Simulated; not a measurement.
# HC2: a trial structure relaxed, part 2 of 3

Aim: relax a trial structure of HC2 and see where it ends.

DFT PBE+D3(BJ), scalar-relativistic, plane waves, PAW. Earlier steps stand in the parts before.

### 4 Rough relaxation on the coarse mesh

Contents of input.yaml:

```yaml
crystal:
  lattice:
    - [0.0, 2.66996015, 2.66996015]
    - [2.66996015, 0.0, 2.66996015]
    - [2.66996015, 2.66996015, 0.0]
  atoms:
    - { symbol: H, position: [0.0, 0.0, 0.0] }
    - { symbol: C, position: [0.25, 0.25, 0.25] }
    - { symbol: C, position: [0.75, 0.75, 0.75] }
basis:
  ecutwfc: 420
kpoints:
  mp_grid: { grid: [6, 6, 6] }
hamiltonian:
  xc: pbe
  dispersion: d3bj
scf:
  occupations: { method: gaussian, width: 0.1 }
  lower_state_search: "off"
output:
  forces: true
  stress: true
  eigenvalues: true
relax:
  adjacent_minimum: "off"
  f_tol: 0.04
  max_steps: 70
  cell: { stress_tol: 0.4 }
```

On the command line:

```console
$ dft run input.yaml --threads 1 --pin off --max-ram 2560MiB --backend cpu --events-out ev --progress --plain --runs-dir out
```

Output:

```text
Warning: RAYON_NUM_THREADS=1 ignored (pool sized by the plan → 1); use --threads N
Engine: dft, x86_64-unknown-linux-gnu
Pseudopotentials: kind: paw
Pseudopotential: H, paw, valence charge 1, recommended cutoff 420 eV (normal), H.paw
Pseudopotential: C, paw, valence charge 4, recommended cutoff 420 eV (normal), C.paw
Functional definition: PBE
  parameter kappa = 0.804
  parameter beta = 0.06672455060314922
  exchange = pbe_x(kappa = kappa, mu = beta*pi^2/3)
  correlation = pbe_c(beta = beta)
Crystal: 3 atoms, lattice volume = 38.067 Å³
Basis set: ecut = 420 eV, 725 PW (Γ), exchange–correlation on 54×54×54 points (8 copies of the dense FFT grid, shifted against one another)
Bands: 9, of which v1, the nominal top of the filled ones, is band 5 counted from 1 (4 counted from 0)
Symmetry: 48 space group operations
Space group: Fm-3m (ITA 225), of the structure as read, at distance tolerance 3.4e-5 Å
k-points: 16 of 216
Non-local potential: H, projectors of the file, l = 0: 2, l = 1: 1
Non-local potential: C, projectors of the file, l = 0: 2, l = 1: 2, l = 2: 1
PAW form: soft (Blöchl's): semilocal exchange-correlation on the pseudo side does not see the compensation charge
PAW one-centre angular grid: H, 110 points (default); XC on 64 Gauss nodes
PAW one-centre angular grid: C, 110 points (default); XC on 64 Gauss nodes
Initial density: superposition of atomic densities (neutral atoms: chi_scale 0, normalization atom), corrected by the library's trained network
Initial wavefunctions: pseudopotential atomic-orbital guess
Functional: x = pbe(κ = 0.804, μ = 0.2195149727645171), c = pbe(β = 0.06672455060314922)
SCF iter   1: F=—  HF=-505.373213 eV  |F-HF|=—  |Δ(HF+E_count)|=         —  Δρ=1.83e-3  dr2=9.31e-4  ethr=1.77e-3  ⟨swp⟩=4.1  Hψ=790  notcnv=0
preconditioner: auto → none  [metal: Δε(μ)=0.114 eV  Ē_g=6.951 eV  σ=0.100 eV  W_gap=0.50  n_scr=8 (ndim 8)  ℏωp=18.1 eV  f_vac=0.000  D(μ)=2.08/eV (n_scr^D=14)  sad-step TF]
SCF iter   2: F=—  HF=-505.373311 eV  |F-HF|=—  |Δ(HF+E_count)|=   9.85e-5  Δρ=1.55e-3  dr2=8.29e-4  ethr=1.03e-5  ⟨swp⟩=2.2  Hψ=326  notcnv=0
SCF iter   3: F=—  HF=-505.373714 eV  |F-HF|=—  |Δ(HF+E_count)|=   4.03e-4  Δρ=2.83e-4  dr2=2.95e-5  ethr=9.21e-6  ⟨swp⟩=2.4  Hψ=201  notcnv=0
SCF iter   4: F=—  HF=-505.373735 eV  |F-HF|=—  |Δ(HF+E_count)|=   2.13e-5  Δρ=1.50e-4  dr2=1.10e-5  ethr=3.27e-7  ⟨swp⟩=2.2  Hψ=180  notcnv=0
SCF iter   5: F=—  HF=-505.373739 eV  |F-HF|=—  |Δ(HF+E_count)|=   4.54e-6  Δρ=2.99e-5  dr2=4.78e-7  ethr=1.22e-7  ⟨swp⟩=2.8  Hψ=215  notcnv=0
SCF iter   6: F=-505.373739 eV  HF=-505.373739 eV  |F-HF|=4.39e-8  |Δ(HF+E_count)|=   9.12e-8  Δρ=1.10e-5  dr2=6.34e-8  ethr=1.11e-9  ⟨swp⟩=3.8  Hψ=392  notcnv=0
SCF 1 converged in 6 iterations: F = -505.373739 eV  dr2 = 6.34e-8
relax step   1: F+E_penalty+E_count = -505.37373936 eV  Δ(F+E_penalty+E_count) = +0.000e0 eV  max|allowed force component| = 9.252e-18 eV/Å  Δτ_max = 0.0000 Å  P = -28.824 GPa  Ω = 38.067 Å³  (6 SCF iters, dr2 threshold 1.00e-7 eV, accepted)
Crystal: 3 atoms, lattice volume = 32.766 Å³
Basis set: ecut = 420 eV, 645 PW (Γ), exchange–correlation on 54×54×54 points (8 copies of the dense FFT grid, shifted against one another)
Initial density: handed on by an earlier stage of this run
Initial wavefunctions: those handed on with the density
iter 1 solved again at ethr=8.92e-5 eV; its pass at ethr=3.10e-3 eV (dr2=8.03e-3 eV) is discarded
SCF iter   1: F=—  HF=-506.399251 eV  |F-HF|=—  |Δ(HF+E_count)|=         —  Δρ=4.57e-3  dr2=8.11e-3  ethr=8.92e-5  ⟨swp⟩=1.0  Hψ=1073  notcnv=0
preconditioner: auto → none  [insulator: Δε(μ)=0.146 eV  Ē_g=7.627 eV  σ=0.100 eV  W_gap=0.64  n_scr=8 (ndim 8)  ℏωp=19.5 eV  f_vac=0.000  D(μ)=1.50/eV (n_scr^D=14)  ε∞_Penn≈7.5]
SCF iter   2: F=—  HF=-506.398141 eV  |F-HF|=—  |Δ(HF+E_count)|=   1.11e-3  Δρ=2.28e-3  dr2=1.81e-3  ethr=8.92e-5  ⟨swp⟩=1.0  Hψ=144  notcnv=0
SCF iter   3: F=—  HF=-506.397986 eV  |F-HF|=—  |Δ(HF+E_count)|=   1.55e-4  Δρ=2.37e-4  dr2=1.01e-5  ethr=2.01e-5  ⟨swp⟩=1.6  Hψ=174  notcnv=0
SCF iter   4: F=—  HF=-506.397994 eV  |F-HF|=—  |Δ(HF+E_count)|=   8.27e-6  Δρ=2.98e-5  dr2=2.09e-7  ethr=1.13e-7  ⟨swp⟩=2.4  Hψ=198  notcnv=0
iter 5 did not close the SCF: its close was put off for the readings that it lacked (scf_convergence_deferred on its scf_iter line)
SCF iter   5: F=-506.397994 eV  HF=-506.397994 eV  |F-HF|=1.52e-9  |Δ(HF+E_count)|=   2.80e-8  Δρ=2.67e-6  dr2=1.47e-9  ethr=2.32e-9  ⟨swp⟩=1.9  Hψ=195  notcnv=0
SCF iter   6: F=-506.397994 eV  HF=-506.397994 eV  |F-HF|=8.53e-13  |Δ(HF+E_count)|=   1.92e-9  Δρ=1.39e-7  dr2=4.41e-12  ethr=1.63e-11  ⟨swp⟩=1.0  Hψ=425  notcnv=0
SCF 2 converged in 6 iterations: F = -506.397994 eV  dr2 = 4.41e-12
relax step   2: F+E_penalty+E_count = -506.39799417 eV  Δ(F+E_penalty+E_count) = -1.024e0 eV  max|allowed force component| = 2.745e-16 eV/Å  Δτ_max = 0.0000 Å  P = -32.498 GPa  Ω = 32.766 Å³  energy of the carried Pulay correction = +8.921e-3 eV  (6 SCF iters, dr2 threshold 3.00e-7 eV, accepted)
Crystal: 3 atoms, lattice volume = 27.982 Å³
Basis set: ecut = 420 eV, 537 PW (Γ), exchange–correlation on 54×54×54 points (8 copies of the dense FFT grid, shifted against one another)
iter 1 solved again at ethr=4.90e-5 eV; its pass at ethr=3.10e-3 eV (dr2=4.41e-3 eV) is discarded
SCF iter   1: F=—  HF=-507.412107 eV  |F-HF|=—  |Δ(HF+E_count)|=         —  Δρ=3.82e-3  dr2=4.48e-3  ethr=4.90e-5  ⟨swp⟩=1.0  Hψ=1050  notcnv=0
preconditioner: auto → none  [metal: Δε(μ)=0.048 eV  Ē_g=8.504 eV  σ=0.100 eV  W_gap=0.25  n_scr=8 (ndim 8)  ℏωp=21.1 eV  f_vac=0.000  D(μ)=3.01/eV (n_scr^D=50)]
SCF iter   2: F=—  HF=-507.411963 eV  |F-HF|=—  |Δ(HF+E_count)|=   1.44e-4  Δρ=1.88e-3  dr2=1.01e-3  ethr=4.90e-5  ⟨swp⟩=1.0  Hψ=144  notcnv=0
SCF iter   3: F=—  HF=-507.412076 eV  |F-HF|=—  |Δ(HF+E_count)|=   1.13e-4  Δρ=1.94e-4  dr2=6.72e-6  ethr=1.13e-5  ⟨swp⟩=2.0  Hψ=217  notcnv=0
SCF iter   4: F=—  HF=-507.412077 eV  |F-HF|=—  |Δ(HF+E_count)|=   1.22e-6  Δρ=2.25e-5  dr2=6.76e-8  ethr=7.46e-8  ⟨swp⟩=2.4  Hψ=204  notcnv=0
iter 5 did not close the SCF: its close was put off for the readings that it lacked (scf_convergence_deferred on its scf_iter line)
SCF iter   5: F=-507.412078 eV  HF=-507.412078 eV  |F-HF|=1.61e-11  |Δ(HF+E_count)|=   5.99e-8  Δρ=1.94e-6  dr2=6.46e-10  ethr=7.51e-10  ⟨swp⟩=2.5  Hψ=212  notcnv=0
SCF iter   6: F=-507.412078 eV  HF=-507.412078 eV  |F-HF|=2.50e-12  |Δ(HF+E_count)|=  2.14e-10  Δρ=1.34e-7  dr2=2.92e-12  ethr=7.18e-12  ⟨swp⟩=1.0  Hψ=422  notcnv=0
SCF 3 converged in 6 iterations: F = -507.412078 eV  dr2 = 2.92e-12
relax step   3: F+E_penalty+E_count = -507.41207752 eV  Δ(F+E_penalty+E_count) = -1.014e0 eV  max|allowed force component| = 2.205e-16 eV/Å  Δτ_max = 0.0000 Å  P = -34.466 GPa  Ω = 27.982 Å³  energy of the carried Pulay correction = +1.821e-2 eV  (6 SCF iters, dr2 threshold 3.00e-7 eV, accepted)
[... from here on, the SCF cycles and remarks between the steps are left out ...]
relax step   4: F+E_penalty+E_count = -508.37791351 eV  Δ(F+E_penalty+E_count) = -9.658e-1 eV  max|allowed force component| = 2.128e-16 eV/Å  Δτ_max = 0.0000 Å  P = -37.635 GPa  Ω = 23.688 Å³  energy of the carried Pulay correction = +2.777e-2 eV  (6 SCF iters, dr2 threshold 3.00e-7 eV, accepted)
relax step   5: F+E_penalty+E_count = -509.17469694 eV  Δ(F+E_penalty+E_count) = -7.968e-1 eV  max|allowed force component| = 1.480e-16 eV/Å  Δτ_max = 0.0000 Å  P = -23.651 GPa  Ω = 19.858 Å³  energy of the carried Pulay correction = +3.747e-2 eV  (6 SCF iters, dr2 threshold 3.00e-7 eV, accepted)
relax step   6: F+E_penalty+E_count = -509.72487769 eV  Δ(F+E_penalty+E_count) = -5.502e-1 eV  max|allowed force component| = 1.465e-16 eV/Å  Δτ_max = 0.0000 Å  P = -15.836 GPa  Ω = 16.464 Å³  energy of the carried Pulay correction = +4.711e-2 eV  (6 SCF iters, dr2 threshold 3.00e-7 eV, accepted)
relax step   7: F+E_penalty+E_count = -509.64276864 eV  Δ(F+E_penalty+E_count) = +8.211e-2 eV  max|allowed force component| = 1.234e-16 eV/Å  Δτ_max = 0.0000 Å  P = +19.997 GPa  Ω = 13.481 Å³  energy of the carried Pulay correction = +5.644e-2 eV  (6 SCF iters, dr2 threshold 3.00e-7 eV, rejected (line search))
relax step   8: F+E_penalty+E_count = -509.70583148 eV  Δ(F+E_penalty+E_count) = +1.905e-2 eV  max|allowed force component| = 1.203e-16 eV/Å  Δτ_max = 0.0000 Å  P = -1.404 GPa  Ω = 14.998 Å³  energy of the carried Pulay correction = +5.160e-2 eV  (6 SCF iters, rejected (line search))
relax step   9: F+E_penalty+E_count = -509.72613535 eV  Δ(F+E_penalty+E_count) = -1.258e-3 eV  max|allowed force component| = 1.118e-16 eV/Å  Δτ_max = 0.0000 Å  P = +14.839 GPa  Ω = 15.738 Å³  energy of the carried Pulay correction = +4.931e-2 eV  (6 SCF iters, rejected (line search))
relax step  10: F+E_penalty+E_count = -509.74643784 eV  Δ(F+E_penalty+E_count) = -2.156e-2 eV  max|allowed force component| = 1.461e-16 eV/Å  Δτ_max = 0.0000 Å  P = -0.410 GPa  Ω = 16.107 Å³  energy of the carried Pulay correction = +4.818e-2 eV  (6 SCF iters, accepted)
relax step  11: F+E_penalty+E_count = -509.74647354 eV  Δ(F+E_penalty+E_count) = -3.571e-5 eV  max|allowed force component| = 2.190e-16 eV/Å  Δτ_max = 0.0000 Å  P = +0.149 GPa  Ω = 16.098 Å³  energy of the carried Pulay correction = +4.821e-2 eV  (6 SCF iters, dr2 threshold 3.00e-7 eV, accepted)
Basis set: ecut = 420 eV, 331 PW (Γ), exchange–correlation on 40×40×40 points (8 copies of the dense FFT grid, shifted against one another)
Initial wavefunctions: pseudopotential atomic-orbital guess (no wavefunctions were taken with the density)
iter 1 solved again at ethr=2.66e-7 eV; its pass at ethr=3.10e-3 eV (dr2=2.39e-5 eV) is discarded
SCF iter   1: F=—  HF=-509.739468 eV  |F-HF|=—  |Δ(HF+E_count)|=         —  Δρ=6.96e-4  dr2=7.99e-6  ethr=2.66e-7  ⟨swp⟩=1.8  Hψ=1207  notcnv=0
preconditioner: auto → none  [insulator: Δε(μ)=0.151 eV  Ē_g=12.927 eV  σ=0.100 eV  W_gap=0.63  n_scr=0 (ndim 8)  ℏωp=27.8 eV  f_vac=0.000  D(μ)=2.40/eV (n_scr^D=26)  ε∞_Penn≈5.6]
SCF iter   2: F=—  HF=-509.739511 eV  |F-HF|=—  |Δ(HF+E_count)|=   4.30e-5  Δρ=3.55e-4  dr2=2.06e-6  ethr=8.87e-8  ⟨swp⟩=2.0  Hψ=215  notcnv=0
SCF iter   3: F=—  HF=-509.739527 eV  |F-HF|=—  |Δ(HF+E_count)|=   1.66e-5  Δρ=1.16e-5  dr2=9.47e-9  ethr=2.29e-8  ⟨swp⟩=2.0  Hψ=215  notcnv=0
SCF iter   4: F=—  HF=-509.739525 eV  |F-HF|=—  |Δ(HF+E_count)|=   1.91e-6  Δρ=1.43e-6  dr2=1.38e-10  ethr=1.05e-10  ⟨swp⟩=2.0  Hψ=216  notcnv=0
iter 5 did not close the SCF: its close was put off for the readings that it lacked (scf_convergence_deferred on its scf_iter line)
SCF iter   5: F=-509.739525 eV  HF=-509.739525 eV  |F-HF|=2.27e-13  |Δ(HF+E_count)|=  8.47e-11  Δρ=7.18e-8  dr2=4.46e-13  ethr=1.54e-12  ⟨swp⟩=2.0  Hψ=215  notcnv=0
SCF iter   6: F=-509.739525 eV  HF=-509.739525 eV  |F-HF|=5.68e-14  |Δ(HF+E_count)|=  5.68e-14  Δρ=5.85e-9  dr2=1.65e-15  ethr=1.00e-12  ⟨swp⟩=1.0  Hψ=352  notcnv=0
WARN: dispersion: an atom stands within reach of a switch of its C6 between two reference coordination numbers of its element: through that C6 alone, e_disp changes by 0.025 eV or more while the distances to its neighbours run over a stretch of 0.05 Å that contains this geometry (sites counted from 0 in the run's list of atoms or, in a supercell that it derives, in that cell's: here a list of 3) — site 0 (H): coordination number 0.446 (about 0.29 to 0.60 with every neighbour 0.05 Å farther or nearer), switch near 0.456 between the references 0.000 (weight 0.52) and 0.912 (weight 0.48), e_disp changing by some 0.03 eV; site 1 (C): coordination number 3.305 (about 2.61 to 4.00 with every neighbour 0.05 Å farther or nearer), switch near 3.492 between the references 2.999 (weight 0.81) and 3.984 (weight 0.19), e_disp changing by some 0.06 eV; site 2 (C): coordination number 3.305 (about 2.61 to 4.00 with every neighbour 0.05 Å farther or nearer), switch near 3.492 between the references 2.999 (weight 0.81) and 3.984 (weight 0.19), e_disp changing by some 0.06 eV; some 0.14 eV in sum. This is how the published method behaves, and the energy and the forces stay consistent. Where you compare this geometry's total energy with another's, compare their components.e_disp too, and, where the geometries are yours to choose, keep both on one side of the switch, which a site's coordination number tells: a relaxation that ends in reach of it can search the other side under relax.adjacent_minimum: search, except where no move that the cell, the constraints and the symmetry allow carries the atom there
SCF 12 converged in 6 iterations: F = -509.739525 eV  dr2 = 1.65e-15
relax step  12: F+E_penalty+E_count = -509.73952533 eV  Δ(F+E_penalty+E_count) = +6.948e-3 eV  max|allowed force component| = 2.220e-16 eV/Å  Δτ_max = 0.0000 Å  P = -0.311 GPa  Ω = 16.098 Å³  stress off target by 3.11e-1 GPa  SCF on the basis re-selected at this cell (its energy is not comparable with the rows above)  (6 SCF iters)
basis re-selected at this cell: Δ(F+E_penalty+E_count) = +6.948e-3 eV, ΔP = -0.460 GPa vs the last step (what re-selecting the basis moved, of the pressure what is left beyond the Pulay correction that the steps carried, after the strain that the cell walked since its last selection, with what the two solves' SCF thresholds leave and, on support functions, any second-order correction that the steps lacked; it is no measure of the basis error at this ecutwfc). The dense FFT grid was sized anew with the basis: this SCF ran on 20×20×20 points, the steps before it on 27×27×27, so part of this shift can come from that change (see relax.cell in the input reference). This SCF's stress stands 3.11e-1 GPa from its target on what of the cell is left free (relax.cell.stress_tol is 4.00e-1 GPa) and its largest allowed force component is 2.22e-16 eV/Å (relax.f_tol is 4.00e-2 eV/Å): within both
dispersion: the relaxed geometry stands within reach of a switch of an atom's C6, across which e_disp changes (each atom's share, over what another start of this relaxation can change, counted as every distance, since the cell relaxes too: site 0 (H), some 0.03 eV, crossed with nearer neighbours; site 1 (C), some 0.04 eV, crossed with nearer neighbours; site 2 (C), some 0.04 eV, crossed with nearer neighbours; some 0.11 eV in sum): a start on the other side of the switch can end at another minimum, lower or higher, and the walk did not compare the two: the deck asks for no search across the switch (relax.adjacent_minimum is not search) (hamiltonian.dispersion, Limitations)
SCF converged after 6 iterations
Free energy (F): -509.739525 eV
Harris-Foulkes:  -509.739525 eV  (|F-HF|=5.68e-14)
Internal energy: -509.727513 eV  (E = F + TS)
E sigma→0 (E₀):  -509.733519 eV
Entropy (-TS):   -0.012013 eV (-4.004 meV/atom)
Fermi energy:    10.436191 eV
--- Per-component energies (eV) ---
  E_band       = 25.264396
  E_kinetic    = 175.017110
  E_local      = -100.765148  (includes V_loc(G=0)·N_el)
  E_nonlocal   = 55.880907
  E_hartree    = 15.975386
  E_xc         = -101.989033
  E_vxc        = -126.846618  (∫ρ·V_xc dr)
  E_paw        = -195.811009  (= ΣΔE_a)
  E_vpaw       = -9.971926  (= ΣTr[D̂ρ^β])
  E_aug_tail   = -0.000701  (compensation charges beyond the density's cutoff)
  E_ewald      = -357.467403
  E_disp       = -0.567623  (pairwise vdW)
  E_smearing   = -0.012013  (= −TS)
  E_closure    = 0.000000  (closes the sum)
  Σ components = -509.739525   (vs F -509.739525, Δ=0.00e0)
--- Forces (eV/Å), atoms counted from 1 ---
  atom   1  H      0.00000000    -0.00000000     0.00000000
  atom   2  C      0.00000000     0.00000000     0.00000000
  atom   3  C      0.00000000    -0.00000000    -0.00000000
  max |Σ_I F_I| component: 1.39e-17 eV/Å
--- Stress (GPa, compression-positive) ---
       -0.310985       0.000000      -0.000000
        0.000000      -0.310985      -0.000000
       -0.000000      -0.000000      -0.310985
  P = ⅓ Tr σ = -0.3110 GPa (-3.110 kbar)
--- Band table (eV; the first three rows and the last of 16) ---
  k-point 0: bands = ["-9.1920", "8.9287", "8.9287", "8.9287", "11.8725", "16.1386", "16.1386", "16.1386", "16.1799"]
  k-point 1: bands = ["-8.5353", "5.8371", "8.9822", "8.9822", "12.8151", "14.2958", "14.8443", "14.8443", "17.4176"]
  k-point 2: bands = ["-6.5940", "1.0787", "9.3826", "9.3826", "11.6032", "12.4824", "12.4824", "14.7194", "18.9655"]
  k-point 15: bands = ["-0.9446", "-0.5267", "1.3403", "3.2766", "10.0194", "15.0231", "15.4667", "18.9249", "19.8277"]
--- Relaxed structure (11 steps of the walk, 8 accepted, 1 SCFs on fresh bases) ---
  F+E_penalty+E_count = -509.73952533 eV   max|allowed force component| = 2.220e-16 eV/Å   (the final SCF, on the basis selected at the relaxed cell)
  cell:  # Å, volume = 16.0981 Å³
    - [2.5349475863655563e-33, 2.004078445545728, 2.004078445545728]
    - [2.004078445545728, 2.866146768503769e-34, 2.004078445545728]
    - [2.004078445545728, 2.004078445545728, -1.8024878566368147e-33]
  atoms:
    - { symbol: H, position: [-2.3951783933354827e-35, -3.1271658380944997e-35, 8.399407621021603e-35] }
    - { symbol: C, position: [0.25, 0.25, 0.25] }
    - { symbol: C, position: [0.7500000000000001, 0.7500000000000001, 0.7500000000000001] }
```

Run time: 18 s. Hardware: 1 thread of Intel Xeon at 2.50GHz (Skylake/Cascade Lake), shared host; peak memory 0.3 GiB.

Step by step:

| step | E - E(step 1) (eV/cell) | largest force component (eV/Å) | pressure (GPa) | volume (Å³) |
| --- | --- | --- | --- | --- |
| 1 | 0.0000 | 0.0000 | -28.82 | 38.07 |
| 2 | -1.0243 | 0.0000 | -32.50 | 32.77 |
| 3 | -2.0383 | 0.0000 | -34.47 | 27.98 |
| 4 | -3.0042 | 0.0000 | -37.63 | 23.69 |
| 5 | -3.8010 | 0.0000 | -23.65 | 19.86 |
| 6 | -4.3511 | 0.0000 | -15.84 | 16.46 |
| 7 | -4.2690 | 0.0000 | 20.00 | 13.48 |
| 8 | -4.3321 | 0.0000 | -1.40 | 15.00 |
| 9 | -4.3524 | 0.0000 | 14.84 | 15.74 |
| 10 | -4.3727 | 0.0000 | -0.41 | 16.11 |
| 11 | -4.3727 | 0.0000 | 0.15 | 16.10 |
| 12 | -4.3658 | 0.0000 | -0.31 | 16.10 |

Step 1 is the start. Step 12 repeats the geometry before it on a plane-wave basis chosen anew for that cell, so its energy need not be comparable with the rows above. Steps 7, 8, 9 were tried and not accepted.

Lengths and angles in the start's conventional setting:

|  | before | after | change |
| --- | --- | --- | --- |
| a (Å) | 5.340 | 4.008 | -24.9 % |
| b (Å) | 5.340 | 4.008 | -24.9 % |
| c (Å) | 5.340 | 4.008 | -24.9 % |
| volume (Å³/atom) | 12.69 | 5.37 | -57.7 % |
| shortest distance (Å) | 2.312 | 1.736 | -24.9 % |
| space group (0.01 Å) | Fm-3m | Fm-3m | same |

Forces and stress were held to the start's 48 operations: a distortion of lower symmetry was not tested.

### 5 Spin check on a coarse mesh

Contents of input.yaml:

```yaml
crystal:
  lattice:
    - [0.0, 2.0040784455, 2.0040784455]
    - [2.0040784455, 0.0, 2.0040784455]
    - [2.0040784455, 2.0040784455, 0.0]
  atoms:
    - { symbol: H, position: [0.0, 0.0, 0.0] }
    - { symbol: C, position: [0.25, 0.25, 0.25], spin: 1.0 }
    - { symbol: C, position: [0.75, 0.75, 0.75], spin: 1.0 }
basis:
  ecutwfc: 420
kpoints:
  mp_grid: { grid: [8, 8, 8] }
hamiltonian:
  xc: pbe
  dispersion: d3bj
scf:
  occupations: { method: gaussian, width: 0.1 }
  lower_state_search: "off"
output:
  forces: true
  stress: true
  eigenvalues: true
  populations: true
magnetization:
  spin_polarized: true
```

On the command line:

```console
$ dft run input.yaml --threads 1 --pin off --max-ram 2560MiB --backend cpu --events-out ev --progress --plain --runs-dir out
```

Output, cut to the lines that bear on the results:

```text
[...]
SCF converged after 15 iterations
Magnetization: 0.0000 μB (4.5000 up, 4.5000 down)
Absolute magnetization: 0.0000 μB (∫|ρ↑−ρ↓|, with the PAW one-centre terms)
Spin contamination: 0.0000 ħ² per cell (⟨S²⟩ above its minimum at these occupations)
Per-site moments (μB) at R_I (Å): [(1.8866670317968135e-7, 0.7159279235541787), (4.434413309817269e-7, 0.7159279235541788), (4.434413309701974e-7, 0.7159279235541787)]
[...]
       -0.000000      -0.000000       1.025817
  P = ⅓ Tr σ = 1.0258 GPa (10.258 kbar)
--- Band table (eV; the first three rows and the last of 58) ---
  k-point 0 ↑: bands = ["-9.1893", "8.9328", "8.9328", "8.9328", "11.8776", "16.1438", "16.1438", "16.1438", "16.1811", "23.7905"]
[...]
--- Löwdin populations: 3 sites ---
  site symbol       q [e]    m [muB]
     0      H      0.6192     0.0000
     1      C      4.1649     0.0000
     2      C      4.1649     0.0000
  spilling = 0.005652 (of n_electrons = 9.000000)
```

It took 4 s on 1 thread of Intel Xeon at 2.50GHz (Skylake/Cascade Lake), shared host; peak memory 0.27 GiB.

Per atom:

| atom | Löwdin electrons |
| --- | --- |
| H1 | 0.62 |
| C2 | 4.17 |
| C3 | 4.17 |

The same cell is solved with trial moments on C. The largest site moment that stays is 0.00 μB and the cell's total 0.00 μB. The workflow keeps spin only above 0.25 μB on a site, so the next run goes without spin.

[end of part 2 of 3]
